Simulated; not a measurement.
# Cd2Si: a trial structure relaxed, part 2 of 3

Where does Cd2Si go from the start given, YCu2 type (Imma, No. 74)?

DFT PBE, scalar-relativistic, plane waves, PAW. Earlier steps stand in the parts before.

### 3 The relaxation

input.yaml

```yaml
crystal:
  lattice:
    - [-2.3424220129, 3.7468964928, 3.9709164253]
    - [2.3424220129, -3.7468964928, 3.9709164253]
    - [2.3424220129, 3.7468964928, -3.9709164253]
  atoms:
    - { symbol: Cd, position: [0.214, 0.162, 0.052] }
    - { symbol: Cd, position: [0.61, 0.162, 0.448] }
    - { symbol: Cd, position: [0.786, 0.838, 0.948] }
    - { symbol: Cd, position: [0.39, 0.838, 0.552] }
    - { symbol: Si, position: [0.796, 0.546, 0.25] }
    - { symbol: Si, position: [0.204, 0.454, 0.75] }
basis:
  ecutwfc: 420
kpoints:
  mp_grid: { grid: [10, 10, 10] }
hamiltonian:
  xc: pbe
scf:
  occupations: { method: gaussian, width: 0.1 }
output:
  forces: true
  stress: true
  eigenvalues: true
relax:
  adjacent_minimum: "off"
  f_tol: 0.01
  max_steps: 80
  cell: { stress_tol: 0.05 }
```

Standard output:

```text
Warning: RAYON_NUM_THREADS=1 ignored (pool sized by the plan → 1); use --threads N
Engine: dft, aarch64-unknown-linux-gnu
Pseudopotentials: kind: paw
Pseudopotential: Cd, paw, valence charge 20, recommended cutoff 420 eV (normal), Cd.paw
Pseudopotential: Si, paw, valence charge 4, recommended cutoff 420 eV (normal), Si.paw
Functional definition: PBE
  parameter kappa = 0.804
  parameter beta = 0.06672455060314922
  exchange = pbe_x(kappa = kappa, mu = beta*pi^2/3)
  correlation = pbe_c(beta = beta)
Crystal: 6 atoms, lattice volume = 139.408 Å³
Basis set: ecut = 420 eV, 2703 PW (Γ), exchange–correlation on 80×80×80 points (8 copies of the dense FFT grid, shifted against one another)
Bands: 53, of which v1, the nominal top of the filled ones, is band 44 counted from 1 (43 counted from 0)
Symmetry: 8 space group operations
Space group: Imma (ITA 74), of the structure as read, at distance tolerance 5.2e-5 Å
k-points: 171 of 1000
Non-local potential: Cd, projectors of the file, l = 0: 3, l = 1: 2, l = 2: 2, l = 3: 1
Non-local potential: Si, projectors of the file, l = 0: 2, l = 1: 2, l = 2: 2
PAW form: soft (Blöchl's): semilocal exchange-correlation on the pseudo side does not see the compensation charge
PAW one-centre angular grid: Cd, 590 points (default); XC on 64 Gauss nodes
PAW one-centre angular grid: Si, 110 points (default); XC on 64 Gauss nodes
Initial density: superposition of atomic densities (neutral atoms: chi_scale 0, normalization atom), corrected by the library's trained network
Initial wavefunctions: pseudopotential atomic-orbital guess
Functional: x = pbe(κ = 0.804, μ = 0.2195149727645171), c = pbe(β = 0.06672455060314922)
SCF iter   1: F=—  HF=-34285.944378 eV  |F-HF|=—  |Δ(HF+E_count)|=         —  Δρ=1.10e-3  dr2=1.95e-3  ethr=1.77e-3  ⟨swp⟩=6.6  Hψ=31568  notcnv=0  defer=35
preconditioner: auto → Kerker (q_TF=auto, 2.527 Å⁻¹)  [metal: Δε(μ)=0.008 eV  Ē_g=10.395 eV  σ=0.100 eV  W_gap=0.05  n_scr=40 (ndim 8)  ℏωp=23.5 eV  f_vac=0.000  D(μ)=2.75/eV (n_scr^D=16)]
SCF iter   2: F=—  HF=-34285.946754 eV  |F-HF|=—  |Δ(HF+E_count)|=   2.38e-3  Δρ=7.08e-4  dr2=7.26e-4  ethr=2.22e-6  ⟨swp⟩=2.0  Hψ=15158  notcnv=0  defer=39
SCF iter   3: F=—  HF=-34285.947006 eV  |F-HF|=—  |Δ(HF+E_count)|=   2.51e-4  Δρ=1.97e-4  dr2=6.86e-5  ethr=8.25e-7  ⟨swp⟩=2.0  Hψ=10407  notcnv=0  defer=39
SCF iter   4: F=—  HF=-34285.946956 eV  |F-HF|=—  |Δ(HF+E_count)|=   4.90e-5  Δρ=6.95e-5  dr2=7.17e-6  ethr=7.79e-8  ⟨swp⟩=2.0  Hψ=13439  notcnv=0  defer=39
SCF iter   5: F=—  HF=-34285.946958 eV  |F-HF|=—  |Δ(HF+E_count)|=   1.79e-6  Δρ=3.14e-5  dr2=1.36e-6  ethr=8.14e-9  ⟨swp⟩=2.0  Hψ=9937  notcnv=0  defer=39
SCF iter   6: F=-34285.946958 eV  HF=-34285.946958 eV  |F-HF|=8.96e-9  |Δ(HF+E_count)|=   2.11e-7  Δρ=5.01e-6  dr2=5.52e-8  ethr=1.14e-10  ⟨swp⟩=7.5  Hψ=37046  notcnv=0
SCF 1 converged in 6 iterations: F = -34285.946958 eV  dr2 = 5.52e-8
relax step   1: F+E_penalty+E_count = -34285.94695846 eV  Δ(F+E_penalty+E_count) = +0.000e0 eV  max|allowed force component| = 1.595e-1 eV/Å  Δτ_max = 0.0000 Å  P = +0.046 GPa  Ω = 139.408 Å³  (6 SCF iters, dr2 threshold 1.00e-7 eV, accepted)
[... from here on, the SCF cycles and remarks between the steps are left out ...]
relax step   2: F+E_penalty+E_count = -34286.22525742 eV  Δ(F+E_penalty+E_count) = -2.783e-1 eV  max|allowed force component| = 2.684e-1 eV/Å  Δτ_max = 0.0962 Å  P = -0.664 GPa  Ω = 138.566 Å³  energy of the carried Pulay correction = +2.440e-4 eV  (7 SCF iters, dr2 threshold 6.00e-7 eV, accepted)
relax step   3: F+E_penalty+E_count = -34286.47976121 eV  Δ(F+E_penalty+E_count) = -2.545e-1 eV  max|allowed force component| = 1.919e-1 eV/Å  Δτ_max = 0.1210 Å  P = +0.050 GPa  Ω = 133.721 Å³  energy of the carried Pulay correction = +1.678e-3 eV  (6 SCF iters, dr2 threshold 6.00e-7 eV, accepted)
relax step   4: F+E_penalty+E_count = -34286.68355893 eV  Δ(F+E_penalty+E_count) = -2.038e-1 eV  max|allowed force component| = 1.346e-1 eV/Å  Δτ_max = 0.0885 Å  P = -0.050 GPa  Ω = 131.462 Å³  energy of the carried Pulay correction = +2.365e-3 eV  (6 SCF iters, dr2 threshold 6.00e-7 eV, accepted)
relax step   5: F+E_penalty+E_count = -34286.80254371 eV  Δ(F+E_penalty+E_count) = -1.190e-1 eV  max|allowed force component| = 1.060e-1 eV/Å  Δτ_max = 0.1058 Å  P = +0.667 GPa  Ω = 127.970 Å³  energy of the carried Pulay correction = +3.448e-3 eV  (6 SCF iters, dr2 threshold 6.00e-7 eV, accepted)
relax step   6: F+E_penalty+E_count = -34286.81973832 eV  Δ(F+E_penalty+E_count) = -1.719e-2 eV  max|allowed force component| = 1.688e-1 eV/Å  Δτ_max = 0.1712 Å  P = +1.202 GPa  Ω = 126.751 Å³  energy of the carried Pulay correction = +3.833e-3 eV  (6 SCF iters, dr2 threshold 6.00e-7 eV, accepted)
relax step   7: F+E_penalty+E_count = -34286.77542365 eV  Δ(F+E_penalty+E_count) = +4.431e-2 eV  max|allowed force component| = 1.136e-1 eV/Å  Δτ_max = 0.0862 Å  P = -2.545 GPa  Ω = 135.934 Å³  energy of the carried Pulay correction = +1.017e-3 eV  (6 SCF iters, dr2 threshold 6.00e-7 eV, rejected (line search))
relax step   8: F+E_penalty+E_count = -34286.86107767 eV  Δ(F+E_penalty+E_count) = -4.134e-2 eV  max|allowed force component| = 1.618e-2 eV/Å  Δτ_max = 0.0452 Å  P = +0.019 GPa  Ω = 128.870 Å³  energy of the carried Pulay correction = +3.167e-3 eV  (9 SCF iters, accepted)
relax step   9: F+E_penalty+E_count = -34286.86576755 eV  Δ(F+E_penalty+E_count) = -4.690e-3 eV  max|allowed force component| = 2.991e-3 eV/Å  Δτ_max = 0.0044 Å  P = -0.019 GPa  Ω = 128.892 Å³  energy of the carried Pulay correction = +3.159e-3 eV  (5 SCF iters, dr2 threshold 2.21e-7 eV, accepted)
relax step  10: F+E_penalty+E_count = -34286.87859357 eV  Δ(F+E_penalty+E_count) = -1.283e-2 eV  max|allowed force component| = 6.779e-2 eV/Å  Δτ_max = 0.0093 Å  P = -0.022 GPa  Ω = 128.878 Å³  energy of the carried Pulay correction = +3.164e-3 eV  (5 SCF iters, dr2 threshold 5.69e-7 eV, accepted)
relax step  11: F+E_penalty+E_count = -34286.89794488 eV  Δ(F+E_penalty+E_count) = -1.935e-2 eV  max|allowed force component| = 5.727e-2 eV/Å  Δτ_max = 0.0304 Å  P = -0.348 GPa  Ω = 129.049 Å³  energy of the carried Pulay correction = +3.111e-3 eV  (6 SCF iters, dr2 threshold 6.00e-7 eV, accepted)
relax step  12: F+E_penalty+E_count = -34286.89909377 eV  Δ(F+E_penalty+E_count) = -1.149e-3 eV  max|allowed force component| = 8.406e-2 eV/Å  Δτ_max = 0.0471 Å  P = -0.059 GPa  Ω = 127.342 Å³  energy of the carried Pulay correction = +3.646e-3 eV  (6 SCF iters, dr2 threshold 6.00e-7 eV, accepted)
relax step  13: F+E_penalty+E_count = -34286.90336078 eV  Δ(F+E_penalty+E_count) = -4.267e-3 eV  max|allowed force component| = 2.934e-2 eV/Å  Δτ_max = 0.0203 Å  P = +0.328 GPa  Ω = 127.545 Å³  energy of the carried Pulay correction = +3.582e-3 eV  (5 SCF iters, dr2 threshold 6.00e-7 eV, accepted)
relax step  14: F+E_penalty+E_count = -34286.90618935 eV  Δ(F+E_penalty+E_count) = -2.829e-3 eV  max|allowed force component| = 6.078e-4 eV/Å  Δτ_max = 0.0031 Å  P = -0.024 GPa  Ω = 127.998 Å³  energy of the carried Pulay correction = +3.440e-3 eV  (4 SCF iters, dr2 threshold 6.00e-7 eV, accepted)
relax step  15: F+E_penalty+E_count = -34286.90636491 eV  Δ(F+E_penalty+E_count) = -1.756e-4 eV  max|allowed force component| = 2.763e-3 eV/Å  Δτ_max = 0.0025 Å  P = +0.062 GPa  Ω = 127.848 Å³  energy of the carried Pulay correction = +3.487e-3 eV  (5 SCF iters, dr2 threshold 3.63e-8 eV, accepted)
relax step  16: F+E_penalty+E_count = -34286.90637597 eV  Δ(F+E_penalty+E_count) = -1.106e-5 eV  max|allowed force component| = 5.430e-4 eV/Å  Δτ_max = 0.0009 Å  P = +0.001 GPa  Ω = 128.000 Å³  energy of the carried Pulay correction = +3.439e-3 eV  (4 SCF iters, dr2 threshold 3.06e-8 eV, accepted)
relax step  17: F+E_penalty+E_count = -34286.96747226 eV  Δ(F+E_penalty+E_count) = -6.110e-2 eV  max|allowed force component| = 7.721e-3 eV/Å  Δτ_max = 0.0000 Å  P = +0.854 GPa  Ω = 128.000 Å³  stress off target by 2.42e0 GPa  SCF on the basis re-selected at this cell (its energy is not comparable with the rows above)  (7 SCF iters)
relax step  18: F+E_penalty+E_count = -34287.04496019 eV  Δ(F+E_penalty+E_count) = -7.749e-2 eV  max|allowed force component| = 2.402e-2 eV/Å  Δτ_max = 0.0320 Å  P = +1.438 GPa  Ω = 126.908 Å³  energy of the carried Pulay correction = +3.450e-4 eV  (6 SCF iters, dr2 threshold 6.00e-7 eV, accepted)
relax step  19: F+E_penalty+E_count = -34287.13454741 eV  Δ(F+E_penalty+E_count) = -8.959e-2 eV  max|allowed force component| = 8.913e-2 eV/Å  Δτ_max = 0.0261 Å  P = +1.327 GPa  Ω = 127.300 Å³  energy of the carried Pulay correction = +2.426e-4 eV  (6 SCF iters, dr2 threshold 6.00e-7 eV, accepted)
relax step  20: F+E_penalty+E_count = -34287.21341259 eV  Δ(F+E_penalty+E_count) = -7.887e-2 eV  max|allowed force component| = 3.702e-2 eV/Å  Δτ_max = 0.0054 Å  P = +0.280 GPa  Ω = 129.458 Å³  energy of the carried Pulay correction = -3.923e-4 eV  (6 SCF iters, dr2 threshold 6.00e-7 eV, accepted)
relax step  21: F+E_penalty+E_count = -34287.26117349 eV  Δ(F+E_penalty+E_count) = -4.776e-2 eV  max|allowed force component| = 9.223e-2 eV/Å  Δτ_max = 0.0192 Å  P = +0.461 GPa  Ω = 129.306 Å³  energy of the carried Pulay correction = -3.183e-4 eV  (6 SCF iters, dr2 threshold 6.00e-7 eV, accepted)
relax step  22: F+E_penalty+E_count = -34287.27749570 eV  Δ(F+E_penalty+E_count) = -1.632e-2 eV  max|allowed force component| = 7.272e-3 eV/Å  Δτ_max = 0.0128 Å  P = -0.319 GPa  Ω = 130.462 Å³  energy of the carried Pulay correction = -6.452e-4 eV  (6 SCF iters, dr2 threshold 6.00e-7 eV, accepted)
relax step  23: F+E_penalty+E_count = -34287.27931260 eV  Δ(F+E_penalty+E_count) = -1.817e-3 eV  max|allowed force component| = 1.996e-3 eV/Å  Δτ_max = 0.0037 Å  P = +0.034 GPa  Ω = 129.654 Å³  energy of the carried Pulay correction = -3.993e-4 eV  (5 SCF iters, dr2 threshold 6.00e-7 eV, accepted)
relax step  24: F+E_penalty+E_count = -34287.27938556 eV  Δ(F+E_penalty+E_count) = -7.295e-5 eV  max|allowed force component| = 2.718e-3 eV/Å  Δτ_max = 0.0002 Å  P = +0.003 GPa  Ω = 129.769 Å³  energy of the carried Pulay correction = -4.338e-4 eV  (5 SCF iters, dr2 threshold 2.31e-8 eV, accepted)
relax step  25: F+E_penalty+E_count = -34287.30956304 eV  Δ(F+E_penalty+E_count) = -3.018e-2 eV  max|allowed force component| = 4.547e-3 eV/Å  Δτ_max = 0.0000 Å  P = +0.463 GPa  Ω = 129.769 Å³  stress off target by 1.28e0 GPa  SCF on the basis re-selected at this cell (its energy is not comparable with the rows above)  (7 SCF iters)
relax step  26: F+E_penalty+E_count = -34287.33757043 eV  Δ(F+E_penalty+E_count) = -2.801e-2 eV  max|allowed force component| = 4.418e-2 eV/Å  Δτ_max = 0.0097 Å  P = +0.100 GPa  Ω = 130.997 Å³  energy of the carried Pulay correction = -3.521e-4 eV  (6 SCF iters, dr2 threshold 6.00e-7 eV, accepted)
relax step  27: F+E_penalty+E_count = -34287.37537413 eV  Δ(F+E_penalty+E_count) = -3.780e-2 eV  max|allowed force component| = 4.193e-2 eV/Å  Δτ_max = 0.0116 Å  P = +0.093 GPa  Ω = 130.584 Å³  energy of the carried Pulay correction = -1.902e-4 eV  (5 SCF iters, dr2 threshold 6.00e-7 eV, accepted)
relax step  28: F+E_penalty+E_count = -34287.40337357 eV  Δ(F+E_penalty+E_count) = -2.800e-2 eV  max|allowed force component| = 3.220e-2 eV/Å  Δτ_max = 0.0165 Å  P = +0.156 GPa  Ω = 129.399 Å³  energy of the carried Pulay correction = +2.018e-4 eV  (6 SCF iters, dr2 threshold 6.00e-7 eV, accepted)
relax step  29: F+E_penalty+E_count = -34287.46344246 eV  Δ(F+E_penalty+E_count) = -6.007e-2 eV  max|allowed force component| = 4.379e-2 eV/Å  Δτ_max = 0.0145 Å  P = +0.083 GPa  Ω = 127.968 Å³  energy of the carried Pulay correction = +6.493e-4 eV  (6 SCF iters, dr2 threshold 5.00e-7 eV, accepted)
relax step  30: F+E_penalty+E_count = -34287.45748803 eV  Δ(F+E_penalty+E_count) = +5.954e-3 eV  max|allowed force component| = 1.227e-1 eV/Å  Δτ_max = 0.0133 Å  P = +1.036 GPa  Ω = 125.548 Å³  energy of the carried Pulay correction = +1.349e-3 eV  (6 SCF iters, dr2 threshold 6.00e-7 eV, rejected (line search))
relax step  31: F+E_penalty+E_count = -34287.48850238 eV  Δ(F+E_penalty+E_count) = -2.506e-2 eV  max|allowed force component| = 1.024e-2 eV/Å  Δτ_max = 0.0125 Å  P = -0.996 GPa  Ω = 130.234 Å³  energy of the carried Pulay correction = -9.039e-5 eV  (9 SCF iters, accepted)
relax step  32: F+E_penalty+E_count = -34287.50061162 eV  Δ(F+E_penalty+E_count) = -1.211e-2 eV  max|allowed force component| = 2.735e-3 eV/Å  Δτ_max = 0.0028 Å  P = -0.082 GPa  Ω = 127.940 Å³  energy of the carried Pulay correction = +6.050e-4 eV  (5 SCF iters, dr2 threshold 6.00e-7 eV, accepted)
relax step  33: F+E_penalty+E_count = -34287.50074966 eV  Δ(F+E_penalty+E_count) = -1.380e-4 eV  max|allowed force component| = 1.341e-3 eV/Å  Δτ_max = 0.0002 Å  P = -0.008 GPa  Ω = 127.798 Å³  energy of the carried Pulay correction = +6.474e-4 eV  (5 SCF iters, dr2 threshold 4.37e-8 eV, accepted)
relax step  34: F+E_penalty+E_count = -34287.50674015 eV  Δ(F+E_penalty+E_count) = -5.990e-3 eV  max|allowed force component| = 1.686e-3 eV/Å  Δτ_max = 0.0000 Å  P = +0.091 GPa  Ω = 127.798 Å³  stress off target by 2.88e-1 GPa  SCF on the basis re-selected at this cell (its energy is not comparable with the rows above)  (6 SCF iters)
relax step  35: F+E_penalty+E_count = -34287.50744441 eV  Δ(F+E_penalty+E_count) = -7.043e-4 eV  max|allowed force component| = 5.198e-3 eV/Å  Δτ_max = 0.0016 Å  P = +0.007 GPa  Ω = 127.913 Å³  energy of the carried Pulay correction = -3.916e-5 eV  (5 SCF iters, dr2 threshold 2.08e-7 eV, accepted)
relax step  36: F+E_penalty+E_count = -34287.50747390 eV  Δ(F+E_penalty+E_count) = -2.949e-5 eV  max|allowed force component| = 1.778e-3 eV/Å  Δτ_max = 0.0005 Å  P = +0.006 GPa  Ω = 127.922 Å³  energy of the carried Pulay correction = -4.268e-5 eV  (5 SCF iters, dr2 threshold 6.39e-9 eV, accepted)
relax step  37: F+E_penalty+E_count = -34287.50751702 eV  Δ(F+E_penalty+E_count) = -4.311e-5 eV  max|allowed force component| = 1.791e-3 eV/Å  Δτ_max = 0.0000 Å  P = +0.005 GPa  Ω = 127.922 Å³  stress off target by 1.18e-2 GPa  SCF on the basis re-selected at this cell (its energy is not comparable with the rows above)  (4 SCF iters)
basis re-selected at this cell: Δ(F+E_penalty+E_count) = -4.311e-5 eV, ΔP = -0.000 GPa vs the last step (what re-selecting the basis moved, of the pressure what is left beyond the Pulay correction that the steps carried, after the strain that the cell walked since its last selection, with what the two solves' SCF thresholds leave and, on support functions, any second-order correction that the steps lacked; it is no measure of the basis error at this ecutwfc). This SCF's stress stands 1.18e-2 GPa from its target on what of the cell is left free (relax.cell.stress_tol is 5.00e-2 GPa) and its largest allowed force component is 1.79e-3 eV/Å (relax.f_tol is 1.00e-2 eV/Å): within both
SCF converged after 4 iterations
Free energy (F): -34287.507517 eV
Harris-Foulkes:  -34287.507517 eV  (|F-HF|=2.91e-11)
Internal energy: -34287.495186 eV  (E = F + TS)
E sigma→0 (E₀):  -34287.501352 eV
Entropy (-TS):   -0.012331 eV (-2.055 meV/atom)
Fermi energy:    11.894500 eV
--- Per-component energies (eV) ---
  E_band       = -1728.278795
  E_kinetic    = 2093.999632
  E_local      = -14189.928551  (includes V_loc(G=0)·N_el)
  E_nonlocal   = 180.473554
  E_hartree    = 6662.088594
  E_xc         = -817.324220
  E_vxc        = -979.934019  (∫ρ·V_xc dr)
  E_paw        = -17352.383930  (= ΣΔE_a)
  E_vpaw       = -2157.066540  (= ΣTr[D̂ρ^β])
  E_aug_tail   = 0.000072  (compensation charges beyond the density's cutoff)
  E_ewald      = -10864.420338
  E_smearing   = -0.012331  (= −TS)
  E_closure    = -0.000000  (closes the sum)
  Σ components = -34287.507517   (vs F -34287.507517, Δ=0.00e0)
--- Forces (eV/Å), atoms counted from 1 ---
  atom   1  Cd     0.00000000    -0.00002685     0.00179056
  atom   2  Cd     0.00000000     0.00002685     0.00179056
  atom   3  Cd    -0.00000000     0.00002685    -0.00179056
  atom   4  Cd    -0.00000000    -0.00002685    -0.00179056
  atom   5  Si    -0.00000000    -0.00000000     0.00002634
  atom   6  Si     0.00000000     0.00000000    -0.00002634
  max |Σ_I F_I| component: 2.17e-19 eV/Å
--- Stress (GPa, compression-positive) ---
        0.005899      -0.000000      -0.000000
       -0.000000      -0.001615       0.000000
       -0.000000       0.000000       0.011761
  P = ⅓ Tr σ = 0.0053 GPa (0.053 kbar)
--- Band table (eV; the first three rows and the last of 171) ---
  k-point 0: bands = ["-90.9756", "-90.9741", "-90.9738", "-90.9723", "-52.0500", "-52.0474", "-52.0314", "-52.0288", "-52.0242", "-52.0221", "-52.0221", "-52.0197", "-52.0163", "-52.0142", "-52.0088", "-52.0071", "1.3393", "2.3886", "2.4669", "2.5183", "2.6149", "2.7042", "2.7104", "2.9477", "2.9766", "2.9907", "3.0065", "3.0213", "3.1524", "3.2112", "3.2244", "3.4570", "3.4908", "3.5077", "3.5172", "3.5327", "3.5991", "5.6570", "6.4501", "6.4544", "6.9837", "8.7718", "9.0965", "14.3990", "14.8436", "14.9846", "15.6783", "15.9525", "16.3621", "16.3749", "16.6706", "17.0691", "18.3865"]
[... 3 lines left out ...]
--- Relaxed structure (33 steps of the walk, 31 accepted, 4 SCFs on fresh bases) ---
  F+E_penalty+E_count = -34287.50751702 eV   max|allowed force component| = 1.791e-3 eV/Å   (the final SCF, on the basis selected at the relaxed cell)
  cell:  # Å, volume = 127.9218 Å³
    - [-1.6326682091250035, 3.0357614888347983, 6.4523653635526905]
    - [1.6326682091250035, -3.0357614888347983, 6.4523653635526905]
    - [1.6326682091250035, 3.0357614888347983, -6.4523653635526905]
  atoms:
    - { symbol: Cd, position: [0.15261150533269763, 0.15261098458531946, 5.207473781736508e-7] }
    - { symbol: Cd, position: [0.6526104638379413, 0.15261098458531946, 0.4999994792526219] }
    - { symbol: Cd, position: [0.8473884946673023, 0.8473890154146804, 0.9999994792526219] }
    - { symbol: Cd, position: [0.34738953616205864, 0.8473890154146804, 0.5000005207473781] }
    - { symbol: Si, position: [0.7499995219317543, 0.4999995219317543, 0.25000000000000006] }
    - { symbol: Si, position: [0.2500004780682456, 0.5000004780682455, 0.75] }
```

It took 31 min on 1 thread of an Arm CPU, shared host; peak memory 0.99 GiB.

The steps of the relaxation:

| step | E - E(step 1) (eV/cell) | largest force component (eV/Å) | pressure (GPa) | volume (Å³) |
| --- | --- | --- | --- | --- |
| 1 | 0.0000 | 0.1595 | 0.05 | 139.41 |
| 2 | -0.2783 | 0.2684 | -0.66 | 138.57 |
| 3 | -0.5328 | 0.1919 | 0.05 | 133.72 |
| 4 | -0.7366 | 0.1346 | -0.05 | 131.46 |
| 5 | -0.8556 | 0.1060 | 0.67 | 127.97 |
| 6 | -0.8728 | 0.1688 | 1.20 | 126.75 |
| 7 | -0.8285 | 0.1136 | -2.55 | 135.93 |
| 8 | -0.9141 | 0.0162 | 0.02 | 128.87 |
| 9 | -0.9188 | 0.0030 | -0.02 | 128.89 |
| 10 | -0.9316 | 0.0678 | -0.02 | 128.88 |
| 11 | -0.9510 | 0.0573 | -0.35 | 129.05 |
| 12 | -0.9521 | 0.0841 | -0.06 | 127.34 |
| 13 | -0.9564 | 0.0293 | 0.33 | 127.54 |
| 14 | -0.9592 | 0.0006 | -0.02 | 128.00 |
| 15 | -0.9594 | 0.0028 | 0.06 | 127.85 |
| 16 | -0.9594 | 0.0005 | 0.00 | 128.00 |
| 17 | -1.0205 | 0.0077 | 0.85 | 128.00 |
| 18 | -1.0980 | 0.0240 | 1.44 | 126.91 |
| 19 | -1.1876 | 0.0891 | 1.33 | 127.30 |
| 20 | -1.2665 | 0.0370 | 0.28 | 129.46 |
| 21 | -1.3142 | 0.0922 | 0.46 | 129.31 |
| 22 | -1.3305 | 0.0073 | -0.32 | 130.46 |
| 23 | -1.3324 | 0.0020 | 0.03 | 129.65 |
| 24 | -1.3324 | 0.0027 | 0.00 | 129.77 |
| 25 | -1.3626 | 0.0045 | 0.46 | 129.77 |
| 26 | -1.3906 | 0.0442 | 0.10 | 131.00 |
| 27 | -1.4284 | 0.0419 | 0.09 | 130.58 |
| 28 | -1.4564 | 0.0322 | 0.16 | 129.40 |
| 29 | -1.5165 | 0.0438 | 0.08 | 127.97 |
| 30 | -1.5105 | 0.1227 | 1.04 | 125.55 |
| 31 | -1.5415 | 0.0102 | -1.00 | 130.23 |
| 32 | -1.5537 | 0.0027 | -0.08 | 127.94 |
| 33 | -1.5538 | 0.0013 | -0.01 | 127.80 |
| 34 | -1.5598 | 0.0017 | 0.09 | 127.80 |
| 35 | -1.5605 | 0.0052 | 0.01 | 127.91 |
| 36 | -1.5605 | 0.0018 | 0.01 | 127.92 |
| 37 | -1.5606 | 0.0018 | 0.01 | 127.92 |

Step 1 is the start. Steps 17, 25, 34, 37 each repeat the geometry before them on a plane-wave basis chosen anew, so the energy can jump there without any move. The walk judges its steps with a correction for the finite basis (Pulay term) that this column leaves out, so accepted steps can climb here and lower ones be refused.

Lengths and angles in the start's conventional setting:

|  | before | after | change |
| --- | --- | --- | --- |
| a (Å) | 4.685 | 3.265 | -30.3 % |
| b (Å) | 7.494 | 6.072 | -19.0 % |
| c (Å) | 7.942 | 12.905 | +62.5 % |
| volume (Å³/atom) | 23.23 | 21.32 | -8.2 % |
| shortest distance (Å) | 2.689 | 2.975 | +10.6 % |
| space group (0.01 Å) | Imma | Cmmm | changed |

(Part 2 of 3 ends here.)
